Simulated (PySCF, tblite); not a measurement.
**C₄H₇OSe−: geometry, infrared bands and NMR shifts**

Wanted: the infrared bands and NMR shifts of C₄H₇OSe− (`OC[C@@H]1C[C@H]1[Se-]`), by calculation.

Programs: tblite 0.8.0 and PySCF 2.14.0, with density-fitted response routines of our own. Each step states its level of theory. These are calculated values for one molecule in the gas phase, unless marked as measured. Atoms count from 0, in the outputs and in this text.

### 1 The starting structure

13 atoms, charge -1, multiplicity 1; geometry from: force field or distance geometry start.

Bonds of the start (Å): O0–C1 1.40, C1–C2 1.55, C2–C3 1.53, C3–C4 1.54, C4–Se5 1.94, C4–C2 1.51, O0–H6 0.98, C1–H7 1.10, C1–H8 1.10, C2–H9 1.11, C3–H10 1.11, C3–H11 1.10, C4–H12 1.11.

### 2 Relaxing the molecule with GFN2-xTB

The job: settings as JSON, then the geometry in Å.

```
{"job": {"kind": "relax", "xc": "GFN2-xTB", "basis": "xTB"}, "charge": -1, "multiplicity": 1}
O     -2.076700    -0.774100     0.920300
C     -1.356600     0.084900     0.076200
C      0.028400     0.362400     0.711500
C      1.080800     0.850000    -0.281400
C      1.136300    -0.576200     0.289600
Se     2.504700    -0.829800     1.640800
H     -1.699000    -1.676000     0.803100
H     -1.266500    -0.354300    -0.931300
H     -1.894800     1.037800    -0.005100
H      0.083900     0.805100     1.730500
H      1.815000     1.548500     0.161300
H      0.765700     0.896400    -1.336000
H      0.874400    -1.374400    -0.433000
```

Command:

```bash
OMP_NUM_THREADS=1 python probes_run.py task.json out
```

One launch serves the whole session: the jobs run in the order shown.

Output:

```text
step      E/eV     max force
  0    -532.71500    1.457
  1    -532.85806    1.081
  2    -532.95548    0.633
  3    -532.99803    0.587
  4    -533.02726    0.490
  5    -533.05372    0.404
  6    -533.07330    0.386
  7    -533.08445    0.249
  8    -533.09041    0.210
  9    -533.09528    0.196
 10    -533.09998    0.179
 11    -533.10502    0.186
 12    -533.11051    0.209
 13    -533.11604    0.222
 14    -533.12088    0.201
 15    -533.12456    0.170
 16    -533.12753    0.136
 17    -533.13042    0.143
 18    -533.13322    0.238
 19    -533.13503    0.334
 20    -533.13802    0.200
 21    -533.14077    0.109
 22    -533.14282    0.116
 23    -533.14461    0.136
 24    -533.14621    0.118
 25    -533.14815    0.102
 26    -533.14976    0.089
 27    -533.15085    0.079
 28    -533.15156    0.062
 29    -533.15212    0.059
 30    -533.15258    0.057
 31    -533.15294    0.049
 32    -533.15321    0.053
 33    -533.15349    0.055
 34    -533.15380    0.052
 35    -533.15411    0.055
 36    -533.15438    0.045
 37    -533.15459    0.034
 38    -533.15474    0.033
 39    -533.15486    0.030
 40    -533.15497    0.034
 41    -533.15507    0.031
 42    -533.15515    0.023
 43    -533.15519    0.018
 44    -533.15521    0.014
 45    -533.15523    0.009
```

Step by step: (not every step is listed)

| step | energy from step 0 (eV) | largest force (eV/Å) |
| --- | --- | --- |
| 0 | 0.0000 | 1.4569 |
| 1 | -0.1431 | 1.0813 |
| 2 | -0.2405 | 0.6331 |
| 3 | -0.2830 | 0.5875 |
| 4 | -0.3123 | 0.4896 |
| 5 | -0.3387 | 0.4037 |
| 6 | -0.3583 | 0.3862 |
| 7 | -0.3694 | 0.2489 |
| 8 | -0.3754 | 0.2097 |
| 11 | -0.3900 | 0.1863 |
| 14 | -0.4059 | 0.2012 |
| 17 | -0.4154 | 0.1426 |
| 20 | -0.4230 | 0.2004 |
| 23 | -0.4296 | 0.1359 |
| 26 | -0.4348 | 0.0892 |
| 29 | -0.4371 | 0.0589 |
| 32 | -0.4382 | 0.0525 |
| 35 | -0.4391 | 0.0553 |
| 38 | -0.4397 | 0.0327 |
| 40 | -0.4400 | 0.0344 |
| 41 | -0.4401 | 0.0310 |
| 42 | -0.4402 | 0.0232 |
| 43 | -0.4402 | 0.0177 |
| 44 | -0.4402 | 0.0140 |
| 45 | -0.4402 | 0.0091 |

Distances of close pairs at the start and the end, largest changes first:

| bond | before (Å) | after (Å) | change (Å) |
| --- | --- | --- | --- |
| C3–C4 | 1.537 | 1.493 | -0.044 |
| C1–C2 | 1.549 | 1.506 | -0.043 |
| C2–H9 | 1.112 | 1.084 | -0.028 |
| C3–H10 | 1.106 | 1.080 | -0.026 |
| C2–C3 | 1.527 | 1.501 | -0.026 |
| C4–H12 | 1.108 | 1.085 | -0.023 |
| O0–H6 | 0.985 | 0.966 | -0.018 |
| C3–H11 | 1.102 | 1.084 | -0.018 |

The final coordinates are the input of the step that follows.

### 3 Harmonic vibrations with GFN2-xTB

The job: settings as JSON, then the geometry in Å.

```
{"job": {"kind": "ir", "xc": "GFN2-xTB", "basis": "xTB"}, "charge": -1, "multiplicity": 1}
O     -2.074030    -0.887545     0.808278
C     -1.381458     0.083148     0.044642
C     -0.017622     0.376554     0.612490
C      1.101552     0.849542    -0.268504
C      1.117993    -0.539659     0.279016
Se     2.373836    -1.083652     1.630060
H     -1.402814    -1.483862     1.165908
H     -1.280943    -0.269616    -0.995538
H     -2.016933     0.977685     0.042359
H     -0.039810     0.773149     1.621627
H      1.791952     1.566722     0.149442
H      0.904973     0.985577    -1.325342
H      0.918916    -1.347556    -0.417942
```

Output:

```text
mode    cm-1     km/mol
  1      75.6      5.08
  2     120.3      2.12
  3     222.9      4.03
  4     287.3      1.65
  5     354.6     82.30
  6     367.2     59.12
  7     450.6      2.37
  8     595.8      2.83
  9     832.6     15.73
 10     898.5      2.85
 11     907.6     13.23
 12     999.6      0.59
 13    1008.4      4.61
 14    1047.3     38.20
 15    1058.4     13.49
 16    1081.1     34.99
 17    1096.3      0.64
 18    1144.6      9.48
 19    1179.5     21.80
 20    1225.2     85.54
 21    1241.6      8.21
 22    1287.8     30.72
 23    1346.2     92.10
 24    1396.6     19.07
 25    1464.2      7.58
 26    1491.5      3.87
 27    2832.8     88.34
 28    2911.4     94.20
 29    2984.5     54.73
 30    3026.4     49.97
 31    3040.4     73.68
 32    3088.7     30.57
 33    3508.0     20.16
```

The strongest bands and the atoms that carry them (share of the mass-weighted mode):

| cm⁻¹ | km/mol | atoms |
| --- | --- | --- |
| 355 | 82.3 | H6 59 %, C1 12 % |
| 367 | 59.1 | H6 31 %, C2 14 %, C1 13 % |
| 1225 | 85.5 | H12 69 % |
| 1346 | 92.1 | H8 36 %, H6 26 %, C1 13 % |
| 2833 | 88.3 | H7 90 % |
| 2911 | 94.2 | H8 90 % |
| 2984 | 54.7 | H12 91 % |
| 3040 | 73.7 | H9 75 %, H11 15 % |

### 4 NMR shieldings: PBE0/pcSseg-1

The job, as its differences from that of step 3:

```diff
@@ -1,2 +1,2 @@
-{"job": {"kind": "ir", "xc": "GFN2-xTB", "basis": "xTB"}, "charge": -1, "multiplicity": 1}
+{"job": {"kind": "nmr", "xc": "PBE0", "basis": "pcSseg-1"}, "charge": -1, "multiplicity": 1}
 O     -2.074030    -0.887545     0.808278
```

Level: GIAO PBE0/pcSseg-1 NMR shielding, non-relativistic, gas phase.

Output:

```text
coarse grid: 50536 points
cycle   1  E = -2632.4651600441  dE = -2.320e-01  |g| = 8.821e-01  |ddm| = 3.337e+00
cycle   2  E = -2632.4451308462  dE =  2.003e-02  |g| = 8.486e-01  |ddm| = 1.884e+00
cycle   3  E = -2632.5717358318  dE = -1.266e-01  |g| = 2.280e-01  |ddm| = 9.923e-01
cycle   4  E = -2632.5795815204  dE = -7.846e-03  |g| = 3.219e-02  |ddm| = 1.746e-01
cycle   5  E = -2632.5798060428  dE = -2.245e-04  |g| = 1.549e-02  |ddm| = 5.310e-02
cycle   6  E = -2632.5798509236  dE = -4.488e-05  |g| = 2.398e-03  |ddm| = 1.587e-02
cycle   7  E = -2632.5798523585  dE = -1.435e-06  |g| = 1.341e-03  |ddm| = 6.424e-03
final grid: 106720 points
cycle   8  E = -2632.5798241116  dE =  3.819e-07  |g| = 1.941e-03  |ddm| = 4.097e-03
cycle   9  E = -2632.5798229309  dE =  1.181e-06  |g| = 2.950e-03  |ddm| = 5.812e-03
cycle  10  E = -2632.5798248908  dE = -1.960e-06  |g| = 2.015e-04  |ddm| = 3.524e-03
cycle  11  E = -2632.5798248979  dE = -7.132e-09  |g| = 1.215e-05  |ddm| = 1.823e-04
cycle  12  E = -2632.5798248980  dE = -1.864e-11  |g| = 5.614e-06  |ddm| = 1.786e-05
converged SCF energy = -2632.5798248980

GIAO shielding tensors (ppm)
atom      isotropic    diamagn.    paramagn.     s11        s22        s33       span
  0 O      290.106     390.499    -100.393    222.816    302.062    345.439    122.623
  1 C      110.217     243.384    -133.168     82.035    104.771    143.844     61.810
  2 C      151.418     250.788     -99.370    108.127    139.087    207.040     98.913
  3 C      166.578     251.896     -85.318    127.328    164.259    208.147     80.819
  4 C      165.018     246.745     -81.727    121.570    160.841    212.643     91.073
  5 Se    1728.960    3000.106   -1271.145   1127.863   1260.406   2798.611   1670.748
  6 H       30.677      32.816      -2.138     21.336     30.679     40.017     18.680
  7 H       28.841      30.855      -2.014     23.476     29.935     33.112      9.637
  8 H       27.518      29.419      -1.901     22.334     27.793     32.427     10.093
  9 H       31.391      32.380      -0.989     25.072     32.014     37.088     12.016
 10 H       32.138      31.559       0.579     26.328     30.555     39.532     13.204
 11 H       31.491      32.397      -0.905     25.160     28.581     40.733     15.573
 12 H       29.754      31.749      -1.995     20.597     29.053     39.612     19.015
```

It took 26 s on 1 thread of Arm Neoverse V1, shared host; peak memory 0.86 GiB.

Shifts follow as δ = σ(reference) − σ, with reference shieldings (ppm) from runs at the same level and on the same kind of geometry: 1H TMS 31.72, 13C TMS 186.9, 17O H2O 336.1, 77Se Me2Se 1758. The references are single molecules in the gas phase, so shifts against H2O, NH3, PH3, H3PO4 or CFCl3 are not on the usual liquid scales and can be off by tens of ppm.

| atoms | environment | σ (ppm) | δ (ppm) |
| --- | --- | --- | --- |
| C1 | sp3 CH2 bonded to O | 110.2 | 76.7 |
| C2 | three-membered-ring carbon | 151.4 | 35.5 |
| C4 | three-membered-ring carbon | 165.0 | 21.9 |
| C3 | three-membered-ring carbon | 166.6 | 20.3 |
| H8 | hydrogen on an sp3 CH2 bonded to O | 27.52 | 4.20 |
| H7 | hydrogen on an sp3 CH2 bonded to O | 28.84 | 2.88 |
| H12 | hydrogen on a three-membered-ring carbon | 29.75 | 1.96 |
| H6 | hydrogen on an alcohol oxygen | 30.68 | 1.04 |
| H9 | hydrogen on a three-membered-ring carbon | 31.39 | 0.33 |
| H11 | hydrogen on a three-membered-ring carbon | 31.49 | 0.23 |
| H10 | hydrogen on a three-membered-ring carbon | 32.14 | -0.42 |
| O0 | alcohol oxygen | 290.1 | 46.0 |
| Se5 | selenium bonded to C | 1729 | 29 |

Charges from the same density, by scheme (e):

| atoms | Mulliken | IAO | Hirshfeld | ESP fit |
| --- | --- | --- | --- | --- |
| O0 | -0.49 | -0.58 | -0.26 | -0.66 |
| C1 | 0.17 | -0.04 | -0.01 | 0.24 |
| C2 | -0.30 | -0.17 | -0.08 | -0.39 |
| C3 | -0.11 | -0.31 | -0.12 | -0.18 |
| C4 | -0.29 | -0.24 | -0.10 | -0.29 |
| Se5 | -0.68 | -0.74 | -0.67 | -0.78 |

Mayer bond orders: O0–C1 0.94, C1–C2 1.03, C2–C3 0.95, C3–C4 0.91, C4–Se5 1.05, C4–C2 0.87.

Ring of atoms C2, C3, C4: NICS(0) -45.0, NICS(1) -8.9, NICS(1)zz -21.5 ppm (means of both faces).

In rings of three or four atoms NICS is ruled by the nearby σ bonds, so it says little on aromaticity.

The fields below are evaluated on a grid from the run's orbitals.

Frontier orbitals at PBE0/pcSseg-1, with the share of their density that lies nearest to each atom:

| orbital | energy (eV) | lies on |
| --- | --- | --- |
| HOMO | 0.40 | Se5 86 % |
| LUMO | 5.32 | H7 29 %; H8, H11 about 15 % each; H12 13 % |

ELF in a plane through or near 6 of the atoms.

Ten even steps from '0' (0.00) to '9' (0.99):
```
0000000000000000000000000000
0000000000000000000000000000
0000000000000000000000000000
0000000000000000000000000000
0000000000000000000000000000
0000001222232100037875000000
0000027876554210179999200000
0000159997457531389999200000
0000016885259768735862000000
0000000245567229812521100000
0001110024467447757877641000
0035664346568873136538862000
0268885336754320178877751000
0268872651442000299953220000
0257864472563100188720000000
0024664337887300001000000000
0001356788887300000000000000
0000124677775100000000000000
0000001233310000000000000000
0000000000000000000000000000
```
The map spans 9.6 Å across and 9.2 Å up, centred on the molecule. Atoms in the plane (x, y in Å): O0 (2.2, -0.8), C1 (1.3, 0.4), C2 (0.0, 0.1), C3 (-1.2, 0.8), Se5 (-2.2, -2.0), H6 (1.6, -1.5).

log10 of the density (e/Å³) in the same plane.

Ten even steps from ' ' (-4.0) to '@' (2.0):
```
                                                        
                                                        
                ..........                              
            ....::::::::::................              
        ....::::----------::::::::::::::::::..          
      ..::::--==============------========--::..        
      ..::--==++++++**++++========++++++++==--::..      
    ....--==++++**********++++++++******++++--::..      
    ..::----++++**######**********####**++++----::..    
    ..::----==++**********############****++==--::..    
  ..::----======++********####********####**++==--::    
..::----====++++++************++++**####%%##**++--::    
::::====++++************++++++==++****####**++==--::    
::--====++**##@@%%##**++++========++****++++====::..    
::--====++**%%@@@@##**++++==----====++++====--::..      
..::--==++++**********++==----::::::----::::....        
..::----====++++++++++====--::............              
  ..::::--==============--::::..                        
    ....::::----------::::..                            
        ....::::::::::....                              
```
The map spans 9.6 Å across and 9.2 Å up, centred on the molecule. Atoms in the plane (x, y in Å): O0 (2.2, -0.8), C1 (1.3, 0.4), C2 (0.0, 0.1), C3 (-1.2, 0.8), Se5 (-2.2, -2.0), H6 (1.6, -1.5).

On the surface of density 0.002 e/bohr³ the electrostatic potential runs from -5.99 V near Se5 to -2.31 V near H6.

### 5 What came out

```
                                 quantity                                          value
strongest single infrared mode (GFN2-xTB)                           2911 cm⁻¹, 94 km/mol
             zero-point energy (GFN2-xTB)                                  63.7 kcal/mol
   13C shifts against TMS (PBE0/pcSseg-1)                     76.7, 35.5, 21.9, 20.3 ppm
    1H shifts against TMS (PBE0/pcSseg-1)  4.20, 2.88, 1.96, 1.04, 0.33, 0.23, -0.42 ppm
   17O shifts against H2O (PBE0/pcSseg-1)                                       46.0 ppm
77Se shifts against Me2Se (PBE0/pcSseg-1)                                         29 ppm
```

In words: Relaxing lowered the energy by 0.440 eV in 45 steps; the close pair that moved most is C3–C4, from 1.537 to 1.493 Å. All 33 modes are real, so the xTB geometry is a minimum. The strongest single mode, at 2911 cm⁻¹, moves mainly H8. Unscaled tight-binding wavenumbers are off by several per cent, some by more. Its intensities can rank the bands wrongly. At PBE0/pcSseg-1: The widest tensor belongs to Se5: span 1671 ppm, with a paramagnetic part of -1271 ppm. Spin-orbit coupling is left out, which matters for shieldings and couplings at and beside the heavy atoms. At PBE0/pcSseg-1 the HOMO lies above zero (+0.40 eV), as often for anions in the gas phase: self-interaction error lifts it, or the electron is held by the finite basis alone; counter-ions and solvent are missing.
